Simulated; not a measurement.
# LaFe2O: a trial structure relaxed

The task: take a trial cell of LaFe2O to zero force and stress.

Computed with an electronic-structure code (DFT PBE, scalar-relativistic, plane waves, PAW, unless a step's input says otherwise).

1 further run of the same task is left out (it didn't finish).

### Step 1. The starting structure

The structure is hexagonal, space group P6/mmm (No. 191). Conventional cell: a = 4.698 Å, b = 4.698 Å, c = 3.949 Å, α = 90.00°, β = 90.00°, γ = 120.00°. Around La (site symmetry 6/mmm) lie 2 O at 1.97 Å. Fe (site symmetry -6m2) has 3 Fe at 2.71 Å and 3 La at 2.71 Å in its first shell of neighbours. O (site symmetry 6/mmm) has 2 La at 1.97 Å in its first shell of neighbours.

Coordinates:

```cif
data_structure
_symmetry_space_group_name_H-M 'P6/mmm'
_symmetry_Int_Tables_number 191
_cell_length_a 4.6978
_cell_length_b 4.6978
_cell_length_c 3.9485
_cell_angle_alpha 90.000
_cell_angle_beta 90.000
_cell_angle_gamma 120.000
_cell_volume 75.47
loop_
_atom_site_label
_atom_site_type_symbol
_atom_site_symmetry_multiplicity
_atom_site_Wyckoff_symbol
_atom_site_fract_x
_atom_site_fract_y
_atom_site_fract_z
_atom_site_occupancy
La1 La 1 b 0.00000 0.00000 0.50000 1
Fe1 Fe 2 d 0.33333 0.66667 0.50000 1
O1 O 1 a 0.00000 0.00000 0.00000 1
```

A structure generator made this guess: random cell by space group and Wyckoff sites (P6/mmm, No. 191). Its size is a rough estimate.

### Step 2. The guess as it stands, on a coarse mesh

The input, input.yaml:

```yaml
crystal:
  lattice:
    - [4.69776275, 0.0, 0.0]
    - [-2.34888138, 4.06838188, 0.0]
    - [0.0, 0.0, 3.9485345]
  atoms:
    - { symbol: La, position: [0.0, 0.0, 0.5] }
    - { symbol: Fe, position: [0.33333333, 0.66666667, 0.5], spin: 4.0 }
    - { symbol: Fe, position: [0.66666667, 0.33333333, 0.5], spin: 4.0 }
    - { symbol: O, position: [0.0, 0.0, 0.0] }
basis:
  ecutwfc: 420
kpoints:
  mp_grid: { grid: [6, 6, 4] }
hamiltonian:
  xc: pbe
scf:
  occupations: { method: gaussian, width: 0.1 }
  lower_state_search: "off"
output:
  forces: true
  stress: true
  eigenvalues: true
  populations: true
magnetization:
  spin_polarized: true
```

The run is started by

```console
$ dft run input.yaml --threads 1 --pin off --max-ram 2560MiB --backend cpu --events-out ev --progress --plain --runs-dir out
```

What it wrote, shortened:

```text
Warning: RAYON_NUM_THREADS=1 ignored (pool sized by the plan → 1); use --threads N
La: projections on atomic orbitals take those of the free atom [Kr 4d10] 4f0 5s2 5p6 5d1 6s2, of charge +0.00 (hamiltonian.pseudopotentials.projection_atoms); the dataset's partial waves leave at most 1.9e-5 of an orbital's norm unspanned inside its sphere
[...]
Pseudopotentials: kind: paw
Pseudopotential: La, paw, valence charge 11, recommended cutoff 420 eV (normal), La.paw
Pseudopotential: Fe, paw, valence charge 16, recommended cutoff 420 eV (normal), Fe.paw
Pseudopotential: O, paw, valence charge 6, recommended cutoff 420 eV (normal), O.paw
Functional definition: PBE
[...]
Crystal: 4 atoms, lattice volume = 75.466 Å³
Basis set: ecut = 420 eV, 1471 PW (Γ), exchange–correlation on 64×64×54 points (8 copies of the dense FFT grid, shifted against one another)
Bands: 35, of which v1, the nominal top of the filled ones, is band 25 counted from 1 (24 counted from 0)
Symmetry: 24 space group operations
Space group: P6/mmm (ITA 191), of the structure as read, at distance tolerance 4.2e-5 Å
Magnetic group: BNS 191.233 (UNI 1463), of the structure as read, at distance tolerance 4.2e-5 Å
k-points: 21 of 144
[...]
Starting moments: Σ|m| = 8 μB on 2 of 4 sites
[...]
SCF iter  14: F=-15773.241403 eV  HF=-15773.241403 eV  |F-HF|=2.07e-8  |Δ(HF+E_count)|=   4.43e-8  Δρ=7.25e-6 (↑7.25e-6 ↓2.27e-6)  dr2=4.10e-8  dr2_m=1.24e-8  M=4.878 μB ∫|m|=5.489 μB  ethr=2.04e-10  ⟨swp⟩=10.8  Hψ=7213  notcnv=0
[...]
SCF converged after 14 iterations
Magnetization: 4.8782 μB (26.9391 up, 22.0609 down)
Absolute magnetization: 5.4975 μB (∫|ρ↑−ρ↓|, with the PAW one-centre terms)
Spin contamination: 0.2572 ħ² per cell (⟨S²⟩ above its minimum at these occupations)
Per-site moments (μB) at R_I (Å): [(-0.014761468158198407, 0.8143852406250001), (2.5132491286070073, 1.1188050173371835), (2.5132491286070078, 1.1188050173371835), (0.013063677335508152, 0.8143852406250001)]
Free energy (F): -15773.241403 eV
[...]
E sigma→0 (E₀):  -15773.230693 eV
Entropy (-TS):   -0.021419 eV (-5.355 meV/atom)
Fermi energy:    10.810949 eV
[...]
--- Forces (eV/Å), atoms counted from 1 ---
  atom   1  La     0.00000000     0.00000000     0.00000000
  atom   2  Fe     0.00000000    -0.00000000     0.00000000
  atom   3  Fe    -0.00000000     0.00000000     0.00000000
  atom   4  O      0.00000000    -0.00000000     0.00000000
[...]
--- Stress (GPa, compression-positive) ---
        6.161716       0.000000       0.000000
        0.000000       6.161716       0.000000
        0.000000       0.000000      33.375776
  P = ⅓ Tr σ = 15.2331 GPa (152.331 kbar)
--- Band table (eV; the first three rows and the last of 42) ---
[...]
--- Löwdin populations: 4 sites ---
  site symbol       q [e]    m [muB]
     0     La     11.4551    -0.3045
     1     Fe     15.5200     2.6300
     2     Fe     15.5200     2.6300
     3      O      6.2496     0.0237
  spilling = 0.005212 (of n_electrons = 49.000000)
```

Run time: 11 s. Hardware: 1 thread of Arm Neoverse V1, shared host; peak memory 0.41 GiB.

Per atom:

```csv
atom,moment in the atom's sphere (μB),Löwdin electrons
La1,-0.01,11.46
Fe2,2.51,15.52
Fe3,2.51,15.52
O4,0.01,6.25
```

The Löwdin counts miss 0.26 of the 49 electrons, which the atomic orbitals do not span, so they are no charges.

From the probe: pressure 15.2 GPa, largest force 0.00 eV/Å, gap on this mesh none (metal). A cheap, loose relaxation comes first.

### Step 3. Coarse relaxation

Changes to input.yaml since step 2:

```diff
@@ -26 +26,6 @@
   spin_polarized: true
+relax:
+  adjacent_minimum: "off"
+  f_tol: 0.04
+  max_steps: 70
+  cell: { stress_tol: 0.4 }
```

The run is started by

```console
$ dft run input.yaml --threads 1 --pin off --max-ram 2560MiB --backend cpu --events-out ev --progress --plain --runs-dir out
```

What it wrote:

```text
Warning: RAYON_NUM_THREADS=1 ignored (pool sized by the plan → 1); use --threads N
La: projections on atomic orbitals take those of the free atom [Kr 4d10] 4f0 5s2 5p6 5d1 6s2, of charge +0.00 (hamiltonian.pseudopotentials.projection_atoms); the dataset's partial waves leave at most 1.9e-5 of an orbital's norm unspanned inside its sphere
Engine: dft, aarch64-unknown-linux-gnu
Pseudopotentials: kind: paw
Pseudopotential: La, paw, valence charge 11, recommended cutoff 420 eV (normal), La.paw
Pseudopotential: Fe, paw, valence charge 16, recommended cutoff 420 eV (normal), Fe.paw
Pseudopotential: O, paw, valence charge 6, recommended cutoff 420 eV (normal), O.paw
Functional definition: PBE
  parameter kappa = 0.804
  parameter beta = 0.06672455060314922
  exchange = pbe_x(kappa = kappa, mu = beta*pi^2/3)
  correlation = pbe_c(beta = beta)
Crystal: 4 atoms, lattice volume = 75.466 Å³
Basis set: ecut = 420 eV, 1471 PW (Γ), exchange–correlation on 64×64×54 points (8 copies of the dense FFT grid, shifted against one another)
Bands: 35, of which v1, the nominal top of the filled ones, is band 25 counted from 1 (24 counted from 0)
Symmetry: 24 space group operations
Space group: P6/mmm (ITA 191), of the structure as read, at distance tolerance 4.2e-5 Å
Magnetic group: BNS 191.233 (UNI 1463), of the structure as read, at distance tolerance 4.2e-5 Å
k-points: 21 of 144
Non-local potential: La, projectors of the file, l = 0: 3, l = 1: 2, l = 2: 2, l = 3: 3
Non-local potential: Fe, projectors of the file, l = 0: 3, l = 1: 2, l = 2: 3, l = 3: 1
Non-local potential: O, projectors of the file, l = 0: 2, l = 1: 2, l = 2: 1
PAW form: soft (Blöchl's): semilocal exchange-correlation on the pseudo side does not see the compensation charge
PAW one-centre angular grid: La, 590 points (default); XC on 64 Gauss nodes
PAW one-centre angular grid: Fe, 590 points (default); XC on 64 Gauss nodes
PAW one-centre angular grid: O, 110 points (default); XC on 64 Gauss nodes
Initial density: superposition of atomic densities (chi_scale 0.1, normalization cell, long waves kept (reshape's long-wave potential 0.00 eV rms))
Starting moments: Σ|m| = 8 μB on 2 of 4 sites
Initial wavefunctions: pseudopotential atomic-orbital guess
Functional: x = pbe(κ = 0.804, μ = 0.2195149727645171), c = pbe(β = 0.06672455060314922)
SCF iter   1: F=—  HF=-15775.517106 eV  |F-HF|=—  |Δ(HF+E_count)|=         —  Δρ=1.06e-1 (↑4.43e-2 ↓1.06e-1)  dr2=1.35e1  dr2_m=2.50e0  M=5.729 μB ∫|m|=6.052 μB  β_m=0.30  ethr=3.10e-3  ⟨swp⟩=5.6  Hψ=5138  notcnv=0
preconditioner: auto → Kerker (q_TF=auto, 2.539 Å⁻¹)  [metal: Δε(μ)=0.004 eV  Ē_g=8.175 eV  σ=0.100 eV  W_gap=0.02  n_scr=20 (ndim 8)  ℏωp=23.8 eV  f_vac=0.000  D(μ)=7.74/eV (n_scr^D=94)]
spin=Collinear: Kerker preconditioning applied to the charge; magnetization (m = ρ↑ − ρ↓) channel mixes plain (no charge-response kernel on spin).
SCF iter   2: F=—  HF=-15774.035924 eV  |F-HF|=—  |Δ(HF+E_count)|=    1.48e0  Δρ=5.48e-2 (↑5.48e-2 ↓3.92e-2)  dr2=4.55e0  dr2_m=1.04e0  M=6.595 μB ∫|m|=6.796 μB  β_m=0.30  ethr=3.10e-3  ⟨swp⟩=3.0  Hψ=2869  notcnv=0  defer=132
Mixer restart at iter 2: flushing history
spin-set hold released at iteration 2 (the charge has settled, or the pull on large starting moments outlasts its swing): the magnetisation degrees of freedom join the quasi-Newton model from the next iteration; the mixer history was flushed
SCF iter   3: F=—  HF=-15773.656758 eV  |F-HF|=—  |Δ(HF+E_count)|=   3.79e-1  Δρ=5.20e-2 (↑3.50e-2 ↓5.20e-2)  dr2=2.46e0  dr2_m=1.12e0  M=6.057 μB ∫|m|=6.305 μB  β_m=0.65  ethr=3.10e-3  ⟨swp⟩=2.4  Hψ=2101  notcnv=0  defer=145
SCF iter   4: F=—  HF=-15773.410242 eV  |F-HF|=—  |Δ(HF+E_count)|=   2.47e-1  Δρ=3.04e-2 (↑3.04e-2 ↓1.88e-2)  dr2=1.01e0  dr2_m=3.04e-1  M=5.802 μB ∫|m|=6.153 μB  β_m=0.82  ethr=3.10e-3  ⟨swp⟩=3.1  Hψ=2113  notcnv=0  defer=145
SCF iter   5: F=—  HF=-15773.321610 eV  |F-HF|=—  |Δ(HF+E_count)|=   8.86e-2  Δρ=2.44e-2 (↑1.64e-2 ↓2.44e-2)  dr2=1.16e0  dr2_m=6.98e-2  M=4.723 μB ∫|m|=5.342 μB  β_m=0.82  ethr=2.06e-3  ⟨swp⟩=2.9  Hψ=2667  notcnv=0  defer=154
SCF iter   6: F=—  HF=-15773.314647 eV  |F-HF|=—  |Δ(HF+E_count)|=   6.96e-3  Δρ=1.58e-2 (↑1.58e-2 ↓1.47e-2)  dr2=6.34e-1  dr2_m=1.28e-2  M=5.105 μB ∫|m|=5.652 μB  β_m=0.64  ethr=2.06e-3  ⟨swp⟩=2.1  Hψ=2159  notcnv=0  defer=154
SCF iter   7: F=—  HF=-15773.247111 eV  |F-HF|=—  |Δ(HF+E_count)|=   6.75e-2  Δρ=9.53e-3 (↑7.07e-3 ↓9.53e-3)  dr2=1.87e-1  dr2_m=7.67e-3  M=5.061 μB ∫|m|=5.618 μB  β_m=0.82  ethr=1.29e-3  ⟨swp⟩=2.0  Hψ=2236  notcnv=0  defer=152
SCF iter   8: F=—  HF=-15773.239176 eV  |F-HF|=—  |Δ(HF+E_count)|=   7.94e-3  Δρ=3.91e-3 (↑3.91e-3 ↓1.43e-3)  dr2=1.52e-2  dr2_m=3.13e-3  M=4.878 μB ∫|m|=5.482 μB  β_m=0.75  ethr=3.81e-4  ⟨swp⟩=2.0  Hψ=1582  notcnv=0  defer=152
SCF iter   9: F=—  HF=-15773.242306 eV  |F-HF|=—  |Δ(HF+E_count)|=   3.13e-3  Δρ=3.86e-3 (↑3.86e-3 ↓2.79e-3)  dr2=2.79e-2  dr2_m=2.57e-3  M=4.844 μB ∫|m|=5.459 μB  β_m=0.75  ethr=3.10e-5  ⟨swp⟩=1.7  Hψ=1816  notcnv=0  defer=154
SCF iter  10: F=—  HF=-15773.241431 eV  |F-HF|=—  |Δ(HF+E_count)|=   8.75e-4  Δρ=1.00e-3 (↑1.00e-3 ↓5.60e-4)  dr2=1.47e-3  dr2_m=1.86e-4  M=4.872 μB ∫|m|=5.483 μB  β_m=0.77  ethr=3.10e-5  ⟨swp⟩=1.5  Hψ=1454  notcnv=0  defer=154
SCF iter  11: F=—  HF=-15773.241406 eV  |F-HF|=—  |Δ(HF+E_count)|=   2.46e-5  Δρ=1.54e-4 (↑9.54e-5 ↓1.54e-4)  dr2=3.29e-5  dr2_m=1.75e-6  M=4.881 μB ∫|m|=5.490 μB  β_m=0.88  ethr=3.00e-6  ⟨swp⟩=1.6  Hψ=1765  notcnv=0  defer=153
SCF iter  12: F=—  HF=-15773.241402 eV  |F-HF|=—  |Δ(HF+E_count)|=   3.83e-6  Δρ=3.64e-5 (↑1.76e-5 ↓3.64e-5)  dr2=1.13e-6  dr2_m=2.60e-7  M=4.879 μB ∫|m|=5.489 μB  β_m=0.92  ethr=6.71e-8  ⟨swp⟩=2.0  Hψ=2101  notcnv=0  defer=153
SCF iter  13: F=—  HF=-15773.241403 eV  |F-HF|=—  |Δ(HF+E_count)|=   2.58e-7  Δρ=1.74e-5 (↑1.74e-5 ↓1.37e-5)  dr2=4.05e-7  dr2_m=9.27e-8  M=4.878 μB ∫|m|=5.489 μB  β_m=0.96  ethr=2.31e-9  ⟨swp⟩=2.0  Hψ=2057  notcnv=0  defer=153
SCF iter  14: F=-15773.241403 eV  HF=-15773.241403 eV  |F-HF|=2.06e-8  |Δ(HF+E_count)|=   4.44e-8  Δρ=7.24e-6 (↑7.24e-6 ↓2.26e-6)  dr2=4.09e-8  dr2_m=1.24e-8  M=4.878 μB ∫|m|=5.489 μB  ethr=2.04e-10  ⟨swp⟩=10.8  Hψ=7236  notcnv=0
SCF 1 converged in 14 iterations: F = -15773.241403 eV  dr2 = 4.09e-8
relax step   1: F+E_penalty+E_count = -15773.24140277 eV  Δ(F+E_penalty+E_count) = +0.000e0 eV  max|allowed force component| = 3.516e-16 eV/Å  Δτ_max = 0.0000 Å  P = +15.233 GPa  Ω = 75.466 Å³  (14 SCF iters, dr2 threshold 1.00e-7 eV, accepted)
[... from here on, the SCF cycles and remarks between the steps are left out ...]
relax step   2: F+E_penalty+E_count = -15773.88141314 eV  Δ(F+E_penalty+E_count) = -6.400e-1 eV  max|allowed force component| = 4.256e-16 eV/Å  Δτ_max = 0.0000 Å  P = +8.460 GPa  Ω = 81.299 Å³  energy of the carried Pulay correction = -5.771e-3 eV  (12 SCF iters, dr2 threshold 4.00e-7 eV, accepted)
relax step   3: F+E_penalty+E_count = -15774.19382496 eV  Δ(F+E_penalty+E_count) = -3.124e-1 eV  max|allowed force component| = 1.665e-16 eV/Å  Δτ_max = 0.0000 Å  P = +2.708 GPa  Ω = 89.943 Å³  energy of the carried Pulay correction = -1.379e-2 eV  (13 SCF iters, dr2 threshold 4.00e-7 eV, accepted)
relax step   4: F+E_penalty+E_count = -15774.26623566 eV  Δ(F+E_penalty+E_count) = -7.241e-2 eV  max|allowed force component| = 4.626e-17 eV/Å  Δτ_max = 0.0000 Å  P = -1.216 GPa  Ω = 99.521 Å³  energy of the carried Pulay correction = -2.228e-2 eV  (12 SCF iters, dr2 threshold 4.00e-7 eV, accepted)
relax step   5: F+E_penalty+E_count = -15774.27420796 eV  Δ(F+E_penalty+E_count) = -7.972e-3 eV  max|allowed force component| = 2.082e-17 eV/Å  Δτ_max = 0.0000 Å  P = +0.258 GPa  Ω = 96.969 Å³  energy of the carried Pulay correction = -2.014e-2 eV  (9 SCF iters, dr2 threshold 4.00e-7 eV, accepted)
relax step   6: F+E_penalty+E_count = -15774.27501109 eV  Δ(F+E_penalty+E_count) = -8.031e-4 eV  max|allowed force component| = 4.163e-17 eV/Å  Δτ_max = 0.0000 Å  P = -0.027 GPa  Ω = 97.634 Å³  energy of the carried Pulay correction = -2.074e-2 eV  (8 SCF iters, dr2 threshold 4.00e-7 eV, accepted)
relax step   7: F+E_penalty+E_count = -15774.38850684 eV  Δ(F+E_penalty+E_count) = -1.135e-1 eV  max|allowed force component| = 3.701e-17 eV/Å  Δτ_max = 0.0000 Å  P = +1.898 GPa  Ω = 97.634 Å³  stress off target by 2.00e0 GPa  SCF on the basis re-selected at this cell (its energy is not comparable with the rows above)  (10 SCF iters)
relax step   8: F+E_penalty+E_count = -15774.41183600 eV  Δ(F+E_penalty+E_count) = -2.333e-2 eV  max|allowed force component| = 1.850e-17 eV/Å  Δτ_max = 0.0000 Å  P = +0.542 GPa  Ω = 101.261 Å³  energy of the carried Pulay correction = -3.823e-3 eV  (10 SCF iters, dr2 threshold 4.00e-7 eV, accepted)
relax step   9: F+E_penalty+E_count = -15774.41283955 eV  Δ(F+E_penalty+E_count) = -1.004e-3 eV  max|allowed force component| = 4.915e-17 eV/Å  Δτ_max = 0.0000 Å  P = +0.068 GPa  Ω = 102.769 Å³  energy of the carried Pulay correction = -5.838e-3 eV  (9 SCF iters, dr2 threshold 4.00e-7 eV, accepted)
relax step  10: F+E_penalty+E_count = -15774.41859855 eV  Δ(F+E_penalty+E_count) = -5.759e-3 eV  max|allowed force component| = 3.759e-17 eV/Å  Δτ_max = 0.0000 Å  P = +0.061 GPa  Ω = 102.769 Å³  stress off target by 9.27e-2 GPa  SCF on the basis re-selected at this cell (its energy is not comparable with the rows above)  (10 SCF iters)
basis re-selected at this cell: Δ(F+E_penalty+E_count) = -5.759e-3 eV, ΔP = -0.007 GPa vs the last step (what re-selecting the basis moved, of the pressure what is left beyond the Pulay correction that the steps carried, after the strain that the cell walked since its last selection, with what the two solves' SCF thresholds leave and, on support functions, any second-order correction that the steps lacked; it is no measure of the basis error at this ecutwfc). This SCF's stress stands 9.27e-2 GPa from its target on what of the cell is left free (relax.cell.stress_tol is 4.00e-1 GPa) and its largest allowed force component is 3.76e-17 eV/Å (relax.f_tol is 4.00e-2 eV/Å): within both
SCF converged after 10 iterations
Magnetization: 6.7599 μB (27.8800 up, 21.1200 down)
Absolute magnetization: 7.0046 μB (∫|ρ↑−ρ↓|, with the PAW one-centre terms)
Spin contamination: 0.1663 ħ² per cell (⟨S²⟩ above its minimum at these occupations)
Per-site moments (μB) at R_I (Å): [(0.018228470790615972, 0.9050622943156436), (3.2558043408358186, 1.2384759357672361), (3.2558043408358177, 1.2384759357672361), (0.10590184095742276, 0.9050622943156436)]
Free energy (F): -15774.418599 eV
Harris-Foulkes:  -15774.418599 eV  (|F-HF|=3.31e-10)
Internal energy: -15774.386049 eV  (E = F + TS)
E sigma→0 (E₀):  -15774.402324 eV
Entropy (-TS):   -0.032550 eV (-8.137 meV/atom)
Fermi energy:    6.856776 eV
--- Per-component energies (eV) ---
  E_band       = -882.469560
  E_kinetic    = 1057.097811
  E_local      = -7616.933209  (includes V_loc(G=0)·N_el)
  E_nonlocal   = 604.768351
  E_hartree    = 3163.753031
  E_xc         = -439.723187
  E_vxc        = -532.697571  (∫ρ·V_xc dr)
  E_paw        = -8322.341781  (= ΣΔE_a)
  E_vpaw       = -722.214893  (= ΣTr[D̂ρ^β])
  E_aug_tail   = 0.004307  (compensation charges beyond the density's cutoff)
  E_ewald      = -4221.011373
  E_smearing   = -0.032550  (= −TS)
  E_closure    = -0.000000  (closes the sum)
  Σ components = -15774.418599   (vs F -15774.418599, Δ=0.00e0)
--- Forces (eV/Å), atoms counted from 1 ---
  atom   1  La    -0.00000000     0.00000000     0.00000000
  atom   2  Fe    -0.00000000     0.00000000     0.00000000
  atom   3  Fe     0.00000000     0.00000000     0.00000000
  atom   4  O     -0.00000000     0.00000000     0.00000000
  max |Σ_I F_I| component: 6.94e-18 eV/Å
--- Stress (GPa, compression-positive) ---
        0.092659      -0.000000       0.000000
       -0.000000       0.092659       0.000000
        0.000000       0.000000      -0.001016
  P = ⅓ Tr σ = 0.0614 GPa (0.614 kbar)
--- Band table (eV; the first three rows and the last of 42) ---
  k-point 0 ↑: bands = ["-82.0015", "-81.9983", "-48.2912", "-48.2876", "-47.9638", "-47.9638", "-47.9431", "-47.9431", "-24.0928", "-9.7227", "-8.2981", "-8.1515", "-8.1515", "2.5406", "3.7421", "3.9992", "4.0988", "4.0988", "4.1173", "4.1173", "4.4257", "4.4257", "4.4632", "4.4632", "5.0586", "5.0586", "6.5378", "7.1149", "7.1149", "8.9418", "10.3781", "10.7702", "10.9653", "10.9653", "11.2779"]
[... 3 lines left out ...]
--- Relaxed structure (8 steps of the walk, 8 accepted, 2 SCFs on fresh bases) ---
  F+E_penalty+E_count = -15774.41859855 eV   max|allowed force component| = 3.759e-17 eV/Å   (the final SCF, on the basis selected at the relaxed cell)
  cell:  # Å, volume = 102.7694 Å³
    - [5.200250290182455, 3.1955275264413226e-9, 0.0]
    - [-2.6001251478586354, 4.503548855737641, 0.0]
    - [0.0, 0.0, 4.388180820924332]
  atoms:
    - { symbol: La, position: [7.165012496680094e-35, 1.0059530424349105e-34, 0.5] }
    - { symbol: Fe, position: [0.3333333333333333, 0.6666666666666666, 0.5] }
    - { symbol: Fe, position: [0.6666666666666666, 0.33333333333333337, 0.5] }
    - { symbol: O, position: [-9.025335419479044e-34, -5.7004005702747595e-34, 0.0] }
--- Löwdin populations: 4 sites ---
  site symbol       q [e]    m [muB]
     0     La     11.1262    -0.0848
     1     Fe     15.5736     3.4023
     2     Fe     15.5736     3.4023
     3      O      6.5038     0.1123
  spilling = 0.004545 (of n_electrons = 49.000000)
```

Run time: 1.8 min. Hardware: 1 thread of Arm Neoverse V1, shared host; peak memory 0.47 GiB.

Relaxation path:

| step | energy from step 1 (eV/cell) | largest force component (eV/Å) | pressure (GPa) | volume (Å³) |
| --- | --- | --- | --- | --- |
| 1 | 0.0000 | 0.0000 | 15.23 | 75.47 |
| 2 | -0.6400 | 0.0000 | 8.46 | 81.30 |
| 3 | -0.9524 | 0.0000 | 2.71 | 89.94 |
| 4 | -1.0248 | 0.0000 | -1.22 | 99.52 |
| 5 | -1.0328 | 0.0000 | 0.26 | 96.97 |
| 6 | -1.0336 | 0.0000 | -0.03 | 97.63 |
| 7 | -1.1471 | 0.0000 | 1.90 | 97.63 |
| 8 | -1.1704 | 0.0000 | 0.54 | 101.26 |
| 9 | -1.1714 | 0.0000 | 0.07 | 102.77 |
| 10 | -1.1772 | 0.0000 | 0.06 | 102.77 |

Step 1 is the start. Steps 7, 10 each repeat the geometry before them on a plane-wave basis chosen anew, so the energy can jump there without any move.

|  | before | after | change |
| --- | --- | --- | --- |
| a (Å) | 4.698 | 5.200 | +10.7 % |
| b (Å) | 4.698 | 5.200 | +10.7 % |
| c (Å) | 3.949 | 4.388 | +11.1 % |
| volume (Å³/atom) | 18.87 | 25.69 | +36.2 % |
| shortest distance (Å) | 1.974 | 2.194 | +11.1 % |
| space group (0.01 Å) | P6/mmm | P6/mmm | same |

The run keeps the 24 symmetry operations of the start, so it could not have lowered the symmetry.

Per atom:

```csv
atom,moment in the atom's sphere (μB),Löwdin electrons
La1,0.02,11.13
Fe2,3.26,15.57
Fe3,3.26,15.57
O4,0.11,6.50
```

The Löwdin counts miss 0.22 of the 49 electrons, which the atomic orbitals do not span, so they are no charges.

(Part 1 of 2 ends here.)
